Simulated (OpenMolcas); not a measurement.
# doublet C3H8Si+: levels of theory compared

Wanted: a comparison of 6 runs (UHF/6-31G*, U-r2SCAN/6-31G*, UB3LYP/6-31G*, UBLYP/6-31G*, UM06-2X/6-31G*, UTPSS/6-31G*) of doublet C3H8Si+. 

Program for the calculation: OpenMolcas 26.06.

## (1) The system as given

C3H8Si+ has 12 atoms, charge +1, and is taken as a doublet. As SMILES of the parent species, `CC(C)[SiH]`. The shape is that of a PBE0-D4/def2-TZVP optimisation. This is one conformer, not always the lowest. That shape belongs to the parent species and isn't relaxed for this state.

Bond lengths: C1–C2 1.513 Å, C2–C3 1.532 Å, C2–Si4 1.900 Å, C1–H5 1.093 Å, C1–H6 1.093 Å, C1–H7 1.096 Å, C2–H8 1.091 Å, C3–H9 1.089 Å, C3–H10 1.146 Å, C3–H11 1.090 Å, Si4–H12 1.529 Å. Some angles: C1–C2–C3 114.4°, C1–C2–Si4 122.7°, C3–C2–Si4 84.0°, C1–C2–H8 111.2°, C3–C2–H8 110.2°, Si4–C2–H8 111.4°, C2–C1–H5 111.1°, C2–C1–H6 110.7°, C2–C1–H7 112.0°, C2–C3–H9 112.0°.

## (2) A single-point energy at UHF/6-31G(d) (spherical functions) (run 1)

job.inp reads:

```
&GATEWAY
BASLIB = $CurrDir
COORD
12
bohr
C     -0.47828968     1.71398160    -2.00840093
C      0.18443727    -0.82448751    -0.86965196
C      1.49269467    -0.67557709     1.70850139
Si    -2.20908984    -2.84536063     0.88363594
H     -1.58755892     1.48815932    -3.73504369
H     -1.60740104     2.83251049    -0.68861620
H      1.20980266     2.80888891    -2.49897383
H      1.31184788    -1.95473270    -2.17394093
H      1.41805048     1.22057410     2.50388712
H      0.53800503    -1.91032414     3.20988880
H      3.41567997    -1.41257028     1.71681618
H     -3.54285854    -0.54537496     2.01633777
BASIS = 6-31Gs
GROUP = NoSym
&SEWARD
&SCF
UHF
CHARGE = 1
SPIN = 2
THRESHOLDS = 1e-10 1e-07 1e-07 1e-05
PRORBITALS = 1 2
```

The basis set 6-31G* is read from a file made from the Basis Set Exchange's data (not shown).

Run with:

```bash
$ export MOLCAS_MEM=1860
$ pymolcas job.inp > job.log
```

The program printed:

```text
--- Start Module: gateway ---
[...]
--- Stop Module: gateway /rc=_RC_ALL_IS_WELL_ ---
--- Start Module: seward ---
[...]
      Basis functions           76
--- Stop Module: seward /rc=_RC_ALL_IS_WELL_ ---
[...]
--- Start Module: scf ---
[...]
       Convergence after  23 Iterations
[...]
::    Total SCF energy                               -406.8256844964
[...]
      Total spin, S                                     0.5081103117
[...]
      Total electronic charge=   39.000000
      Total            charge=    1.000000
[...]
      Dipole Moment (debye):
      Origin of the operator (angstrom)=   -0.3398   -0.5472    0.0811
                   X= -8.0608E-01               Y= -2.2871E+00               Z=  1.1567E+00           Total=  2.6868E+00
      Center of Charge (angstrom)
[...]
--- Stop Module: scf /rc=_RC_ALL_IS_WELL_ ---
[...]
```

Run time: 5.4 s. Hardware: 1 thread of Intel Xeon 6975P-C (Granite Rapids), shared host; peak memory 0.43 GiB.

## (3) The energy at U-r2SCAN/6-31G(d) (spherical functions) (run 2)

run.inp reads:

```
&GATEWAY
  BasLib=$CurrDir
  Coord
  12
  angstrom
  C       -0.253100       0.907000      -1.062800
  C        0.097600      -0.436300      -0.460200
  C        0.789900      -0.357500       0.904100
  Si      -1.169000      -1.505700       0.467600
  H       -0.840100       0.787500      -1.976500
  H       -0.850600       1.498900      -0.364400
  H        0.640200       1.486400      -1.322400
  H        0.694200      -1.034400      -1.150400
  H        0.750400       0.645900       1.325000
  H        0.284700      -1.010900       1.698600
  H        1.807500      -0.747500       0.908500
  H       -1.874800      -0.288600       1.067000
  Basis=6-31Gs
  Group=NoSym

&SEWARD
  GridInput
  Grid=UltraFine
  End of Grid

&SCF
  UHF
  Charge=1
  Spin=2
  KSDFT=2
  1.0 MGGA_X_R2SCAN
  1.0 MGGA_C_R2SCAN
  Thresholds=1e-10 1e-07 1e-07 1e-05
  PrOrbitals=1 2
```

The basis set 6-31G* is read from a file made from the Basis Set Exchange's data (not shown).

Run with:

```bash
$ export MOLCAS_MEM=1860
$ pymolcas run.inp > run.log
```

The program printed:

```text
--- Start Module: gateway ---
[...]
--- Stop Module: gateway /rc=_RC_ALL_IS_WELL_ ---
--- Start Module: seward ---
[...]
      Basis functions           76
--- Stop Module: seward /rc=_RC_ALL_IS_WELL_ ---
[...]
--- Start Module: scf ---
[...]
       Convergence after  22 Iterations
[...]
::    Total KS-DFT energy                            -408.1276531151
[...]
      Total spin, S                                     0.5028662996
[...]
      Total electronic charge=   39.000000
      Total            charge=    1.000000
[...]
      Dipole Moment (debye):
      Origin of the operator (angstrom)=   -0.3398   -0.5472    0.0811
                   X= -1.5351E-01               Y= -1.3727E+00               Z=  1.0180E+00           Total=  1.7159E+00
      Center of Charge (angstrom)
[...]
--- Stop Module: scf /rc=_RC_ALL_IS_WELL_ ---
[...]
```

Run time: 72 s. Hardware: 1 thread of Intel Xeon 6975P-C (Granite Rapids), shared host; peak memory 0.43 GiB.

Runs 3 to 4 aren't shown in full; the table further down has their settings and results.

## (4) The energy at UM06-2X/6-31G(d) (spherical functions) (run 5)

mol.xyz reads:

```xyz
12

C     -0.253100     0.907000    -1.062800
C      0.097600    -0.436300    -0.460200
C      0.789900    -0.357500     0.904100
Si    -1.169000    -1.505700     0.467600
H     -0.840100     0.787500    -1.976500
H     -0.850600     1.498900    -0.364400
H      0.640200     1.486400    -1.322400
H      0.694200    -1.034400    -1.150400
H      0.750400     0.645900     1.325000
H      0.284700    -1.010900     1.698600
H      1.807500    -0.747500     0.908500
H     -1.874800    -0.288600     1.067000
```

mol.input reads:

```
&GATEWAY
  BASLIB=$CurrDir
  COORD=mol.xyz
  BASIS=6-31Gs
  GROUP=NoSym

&SEWARD
  GRIDINPUT
  Grid=UltraFine
  End of Grid

&SCF
  UHF
  CHARGE=1
  SPIN=2
  KSDFT=M062X
  THRESHOLDS=1e-10 1e-07 1e-07 1e-05
  PRORBITALS=1 1
```

The basis set 6-31G* is read from a file made from the Basis Set Exchange's data (not shown).

Run with:

```bash
$ export MOLCAS_MEM=1860
$ pymolcas mol.input > mol.log
```

The program printed:

```text
--- Start Module: gateway ---
[...]
--- Stop Module: gateway /rc=_RC_ALL_IS_WELL_ ---
--- Start Module: seward ---
[...]
      Basis functions           76
--- Stop Module: seward /rc=_RC_ALL_IS_WELL_ ---
[...]
--- Start Module: scf ---
[...]
       Convergence after  21 Iterations
[...]
::    Total KS-DFT energy                            -408.1429621564
[...]
      Total spin, S                                     0.5021154756
[...]
      Total electronic charge=   39.000000
      Total            charge=    1.000000
[...]
      Dipole Moment (debye):
      Origin of the operator (angstrom)=   -0.3398   -0.5472    0.0811
                   X= -4.6630E-01               Y= -1.8143E+00               Z=  1.1216E+00           Total=  2.1833E+00
      Center of Charge (angstrom)
[...]
--- Stop Module: scf /rc=_RC_ALL_IS_WELL_ ---
[...]
```

It took 72 s on 1 thread of Intel Xeon 6975P-C (Granite Rapids), shared host; peak memory 0.43 GiB.

## (5) The energy at UTPSS/6-31G(d) (spherical functions) (run 6)

job.input reads:

```
&GATEWAY
 BasLib=$CurrDir
 Coord
 12
 angstrom
 C       -0.253100       0.907000      -1.062800
 C        0.097600      -0.436300      -0.460200
 C        0.789900      -0.357500       0.904100
 Si      -1.169000      -1.505700       0.467600
 H       -0.840100       0.787500      -1.976500
 H       -0.850600       1.498900      -0.364400
 H        0.640200       1.486400      -1.322400
 H        0.694200      -1.034400      -1.150400
 H        0.750400       0.645900       1.325000
 H        0.284700      -1.010900       1.698600
 H        1.807500      -0.747500       0.908500
 H       -1.874800      -0.288600       1.067000
 Basis=6-31Gs
 Group=NoSym

&SEWARD
 GridInput
 Grid=UltraFine
 End of Grid

&SCF
 UHF
 Charge=1
 Spin=2
 KSDFT=2
 1.0 MGGA_X_TPSS
 1.0 MGGA_C_TPSS
 Thresholds=1e-10 1e-07 1e-07 1e-05
 PrOrbitals=1 1
```

The basis set 6-31G* is read from a file made from the Basis Set Exchange's data (not shown).

Run with:

```bash
$ export MOLCAS_MEM=1860
$ pymolcas job.input > job.log
```

The program printed:

```text
--- Start Module: gateway ---
[...]
--- Stop Module: gateway /rc=_RC_ALL_IS_WELL_ ---
--- Start Module: seward ---
[...]
      Basis functions           76
--- Stop Module: seward /rc=_RC_ALL_IS_WELL_ ---
[...]
--- Start Module: scf ---
[...]
       Convergence after  21 Iterations
[...]
::    Total KS-DFT energy                            -408.2872928660
[...]
      Total spin, S                                     0.5020217998
[...]
      Total electronic charge=   39.000000
      Total            charge=    1.000000
[...]
      Dipole Moment (debye):
      Origin of the operator (angstrom)=   -0.3398   -0.5472    0.0811
                   X= -8.5339E-02               Y= -1.2494E+00               Z=  9.2352E-01           Total=  1.5560E+00
      Center of Charge (angstrom)
[...]
--- Stop Module: scf /rc=_RC_ALL_IS_WELL_ ---
[...]
```

Wall time 74 s (1 thread of Intel Xeon 6975P-C (Granite Rapids), shared host); peak memory 0.43 GiB.

## (6) All runs side by side

```
run                                  level  integration grid  energy (Eh)  HOMO energy (eV)  LUMO energy (eV)   ⟨S²⟩  wall time
  1       UHF/6-31G* (spherical functions)                 –  -406.825684            -16.25             -6.39  0.766      5.4 s
  2  U-r2SCAN/6-31G* (spherical functions)         UltraFine  -408.127653            -12.52            -10.63  0.756       72 s
  3    UB3LYP/6-31G* (spherical functions)         UltraFine  -408.257794            -13.13            -10.44  0.754       49 s
  4     UBLYP/6-31G* (spherical functions)         UltraFine  -408.155290            -11.96            -10.89  0.752       50 s
  5   UM06-2X/6-31G* (spherical functions)         UltraFine  -408.142962            -14.37             -9.31  0.754       72 s
  6     UTPSS/6-31G* (spherical functions)         UltraFine  -408.287293            -12.35            -10.83  0.754       74 s
```

## (7) Outcome

| quantity | value |
| --- | --- |
| run 6: total energy | -408.28729 Eh |
| run 6: HOMO energy (highest over α and β) | -12.35 eV |
| run 6: LUMO energy (lowest over α and β) | -10.83 eV |
| run 6: ⟨S²⟩ | 0.754 |

In words: Totals of different functionals can't be ranked against each other. All runs together took 5.4 min, the longest 74 s.
